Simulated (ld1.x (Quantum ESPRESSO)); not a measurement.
# In: generating and testing a PAW potential

Task: generate the file, and judge it by its errors in other configurations, its logarithmic derivatives, its ghosts and its cutoff.

Program: ld1.x (Quantum ESPRESSO) 7.5. Reference atom: PBE, scalar-relativistic, spherical and spin-unpolarised. All values are calculated.

## Step 1: Settings

The settings as typed:

- element: indium (In, Z = 49)
- type: PAW
- frozen core: [Ar] 3d10
- valence charge: 21
- reference configuration: 4s2 4p6 4d10 5s2 5p1
- partial waves: 4s (bound): rcut 1.40, rcutus 1.50 bohr; 5s (bound): rcut 1.40, rcutus 1.50 bohr; 4p (bound): rcut 1.30, rcutus 1.50 bohr; 5p (bound): rcut 1.30, rcutus 1.50 bohr; 4d (bound): rcut 1.70, rcutus 1.95 bohr; 4d channel at -0.75 Ry: rcut 1.70, rcutus 1.95 bohr
- local potential: all-electron potential smoothed inside 1.15 bohr (lloc = -1)
- core correction: Bessel-smoothed model core inside 1.45 bohr
- augmentation charge: PSQ, inside the norm-conserving radii

## Step 2: Generation

The input, In.in:

```
 &input
   title='In', zed=49., rel=1, dft='PBE', iswitch=3,
   config='[Kr] 4d10 5s2 5p1',
   nld=3, rlderiv=2.15, eminld=-11.0, emaxld=5.0, deld=0.04
 /
 &inputp
   pseudotype=3, lpaw=.true., tm=.true., lloc=-1, rcloc=1.15,
   nlcc=.true., new_core_ps=.true., rcore=1.45,
   which_augfun='PSQ', rmatch_augfun_nc=.true.,
   file_pseudopw='In.UPF', file_wfcaegen='ae.wfc', file_wfcncgen='nc.wfc', file_beta='beta', file_chi='chi', file_wfcusgen='us.wfc'
 /
6
4S  1  0   2.00   0.00  1.40  1.50  0.0
5S  2  0   2.00   0.00  1.40  1.50  0.0
4P  2  1   6.00   0.00  1.30  1.50  0.0
5P  3  1   1.00   0.00  1.30  1.50  0.0
4D  3  2  10.00   0.00  1.70  1.95  0.0
4D  3  2   0.00  -0.75  1.70  1.95  0.0
 &test
   configts(1)='4s2 4p6 4d10 5s2 5p1'
 /
```

Run with:

```
$ ld1.x < In.in > In.out
```

Output in In.out (without the banner and most projector matrices):

```text
     Program LD1 v.7.5
     --------------------------- All-electron run ----------------------------

     In
     scalar relativistic calculation

     atomic number is 49.00
     dft =PBE   lsd =0 sic =0 latt =0  beta=0.20 tr2=1.0E-14
     Exchange-correlation= PBE
                           (   1   4   3   4   0   0   0)
     mesh =1241 r(mesh) = 100.30140 a.u. xmin = -7.00 dx = 0.01250
     1 Ry =  13.60569312 eV, c = 137.03599908

     n l     nl                  e(Ry)          e(Ha)          e(eV)
     1 0     1S 1( 2.00)     -2039.9100     -1019.9550    -27754.3892
     2 0     2S 1( 2.00)      -305.4337      -152.7169     -4155.6374
     2 1     2P 1( 6.00)      -274.1375      -137.0687     -3729.8300
     3 0     3S 1( 2.00)       -57.9587       -28.9793      -788.5681
     3 1     3P 1( 6.00)       -47.7106       -23.8553      -649.1352
     4 0     4S 1( 2.00)        -8.7948        -4.3974      -119.6592
     4 1     4P 1( 6.00)        -5.7424        -2.8712       -78.1300
     3 2     3D 1(10.00)       -31.8038       -15.9019      -432.7123
     4 2     4D 1(10.00)        -1.3688        -0.6844       -18.6233
     5 0     5S 1( 2.00)        -0.6035        -0.3017        -8.2110
     5 1     5P 1( 1.00)        -0.1851        -0.0926        -2.5185

     final scf error:  6.5E-15 reached in  26 iterations

     Etot =  -11763.278081 Ry,   -5881.639040 Ha, -160047.551690 eV

     Ekin =   12261.098761 Ry,    6130.549381 Ha,  166820.747093 eV
     Encl =  -28443.021702 Ry,  -14221.510851 Ha, -386987.024767 eV
     Eh   =    4737.642377 Ry,    2368.821188 Ha,   64458.908302 eV
     Exc  =    -318.997517 Ry,    -159.498758 Ha,   -4340.182318 eV

     normalization and overlap integrals

     s(1S/1S) =  1.000000  <r> =   0.0297  <r2> =    0.0012  r(max) =   0.0192
     s(2S/2S) =  1.000000  <r> =   0.1285  <r2> =    0.0195  r(max) =   0.1090
     s(2P/2P) =  1.000000  <r> =   0.1122  <r2> =    0.0154  r(max) =   0.0870
     s(3S/3S) =  1.000000  <r> =   0.3486  <r2> =    0.1390  r(max) =   0.3153
     s(3P/3P) =  1.000000  <r> =   0.3471  <r2> =    0.1399  r(max) =   0.3075
     s(4S/4S) =  1.000000  <r> =   0.8480  <r2> =    0.8143  r(max) =   0.7658
     s(4P/4P) =  1.000000  <r> =   0.9218  <r2> =    0.9725  r(max) =   0.8152
     s(3D/3D) =  1.000000  <r> =   0.3243  <r2> =    0.1250  r(max) =   0.2581
     s(4D/4D) =  1.000000  <r> =   1.1828  <r2> =    1.6828  r(max) =   0.9354
     s(5S/5S) =  1.000000  <r> =   2.6097  <r2> =    7.8334  r(max) =   2.1612
     s(5P/5P) =  1.000000  <r> =   3.7447  <r2> =   16.6771  r(max) =   2.8453

     ------------------------ End of All-electron run ------------------------

     --------------------- Generating PAW atomic setup --------------------

      Generating local potential from pseudized AE potential:
      Matching radius rcloc =   1.1500

      Local pseudo, rcloc= 1.142 Estimated cut-off energy=    19.27 Ry

      Computing core charge for nlcc:

       r > 1.47 : true rho core
      Core charge pseudized with two Bessel functions
      Integrated core pseudo-charge :   0.02
      Wfc-us  4S rcutus= 1.504  Estimated cut-off energy=    25.01 Ry
      Wfc-us  5S rcutus= 1.504  Estimated cut-off energy=    50.90 Ry
      Wfc-us  4P rcutus= 1.504  Estimated cut-off energy=    38.01 Ry
      Wfc-us  5P rcutus= 1.504  Estimated cut-off energy=    70.52 Ry
      Wfc-us  4D rcutus= 1.931  Estimated cut-off energy=    32.13 Ry
      Wfc-us  4D rcutus= 1.931  Estimated cut-off energy=    44.43 Ry

     Required augmentation: PSQ   radius:    1.950000

     Q pseudized with Bessel functions
     Expected ecutrho=     194.1581 due to l1=  1   l2=  2

     Estimated PAW energy = -658.185331 Ryd

     The PAW screened D coefficients
    15.22588    11.30740     0.00000     0.00000     0.00000     0.00000
    11.30740     6.79531     0.00000     0.00000     0.00000     0.00000
     0.00000     0.00000     1.45074     2.32473     0.00000     0.00000
     0.00000     0.00000     2.32473     1.01972     0.00000     0.00000
     0.00000     0.00000     0.00000     0.00000    -1.01547    -0.43658
     0.00000     0.00000     0.00000     0.00000    -0.43658    -0.19131

     The PAW descreened D coefficients (US)
     7.81911     1.09924     0.00000     0.00000     0.00000     0.00000
     1.09924    -0.30819     0.00000     0.00000     0.00000     0.00000
     0.00000     0.00000     8.74609    -0.36116     0.00000     0.00000
     0.00000     0.00000    -0.36116    -1.97528     0.00000     0.00000
     0.00000     0.00000     0.00000     0.00000     8.80402     5.43765
     0.00000     0.00000     0.00000     0.00000     5.43765     3.13115

     ------------------- End of pseudopotential generation -------------------

     [... the all-electron block is printed once more ...]


     Computing logarithmic derivative in   2.14781
     Computing logarithmic derivative in   2.14781
     Computing the partial wave expansion
     R is outside the sphere for l=    0 j= 0.00
     R is outside the sphere for l=    0 j= 0.00
     R is outside the sphere for l=    1 j= 0.00
     R is outside the sphere for l=    1 j= 0.00
     R is outside the sphere for l=    2 j= 0.00
     R is outside the sphere for l=    2 j= 0.00

     ---------------------- Testing the pseudopotential ----------------------

     In
     scalar relativistic calculation

     atomic number is 49.00   valence charge is 21.00
     dft = SLA  PW   PBX  PBC   lsd =0 sic =0 latt =0  beta=0.20 tr2=1.0E-14
     mesh =1241 r(mesh) = 100.30140 xmin = -7.00 dx = 0.01250

     n l     nl             e AE (Ry)        e PS (Ry)    De AE-PS (Ry)
     1 0     4S   1( 2.00)       -8.79479       -8.79469       -0.00010
     2 1     4P   1( 6.00)       -5.74245       -5.74235       -0.00009
     3 2     4D   1(10.00)       -1.36879       -1.36872       -0.00007
     2 0     5S   1( 2.00)       -0.60349       -0.60348       -0.00001
     3 1     5P   1( 1.00)       -0.18511       -0.18510       -0.00001

     eps = 9.1E-15  iter =  6

     Etot =  -11763.278081 Ry,   -5881.639040 Ha, -160047.551690 eV
     Etotps =  -658.185305 Ry,    -329.092653 Ha,   -8955.067280 eV

     Ekin =     500.026168 Ry,     250.013084 Ha,    6803.202599 eV
     Encl =   -1163.517026 Ry,    -581.758513 Ha,  -15830.455595 eV
     Ehrt =     324.303310 Ry,     162.151655 Ha,    4412.371311 eV
     Ecxc =    -318.997757 Ry,    -159.498879 Ha,   -4340.185595 eV
     (Ecc =      -0.007026 Ry,      -0.003513 Ha,      -0.095591 eV)

     ---------------------- End of pseudopotential test ----------------------
```

Wall time 1.9 s (1 thread of Neoverse-V2, shared host). This counts the later configuration tests of the new file too.

All-electron and pseudo partial waves u(r) = r·R(r), from the program's wave files:

```
r (bohr)    5s AE    5s PS
   0.098   0.1308   0.2679
   0.195  -0.1362   0.5017
   0.292  -0.1924   0.6780
   0.390  -0.0232   0.7803
   0.488   0.1735   0.8005
   0.585   0.2942   0.7450
   0.682   0.3231   0.6291
   0.780   0.2765   0.4713
   0.878   0.1811   0.2948
   0.975   0.0624   0.1207
   1.072  -0.0629  -0.0391
   1.170  -0.1850  -0.1790
   1.268  -0.2961  -0.2961
   1.365  -0.3919  -0.3925
   1.463  -0.4736  -0.4737
   1.560  -0.5397  -0.5397
   1.658  -0.5925  -0.5925
   1.755  -0.6322  -0.6322
   1.852  -0.6608  -0.6608
   1.950  -0.6801  -0.6801
   2.047  -0.6909  -0.6909
   2.145  -0.6946  -0.6946
   2.242  -0.6925  -0.6925
   2.340  -0.6853  -0.6853
   2.438  -0.6741  -0.6741
   2.535  -0.6597  -0.6597
```

(Part 1 of 2 ends here.)
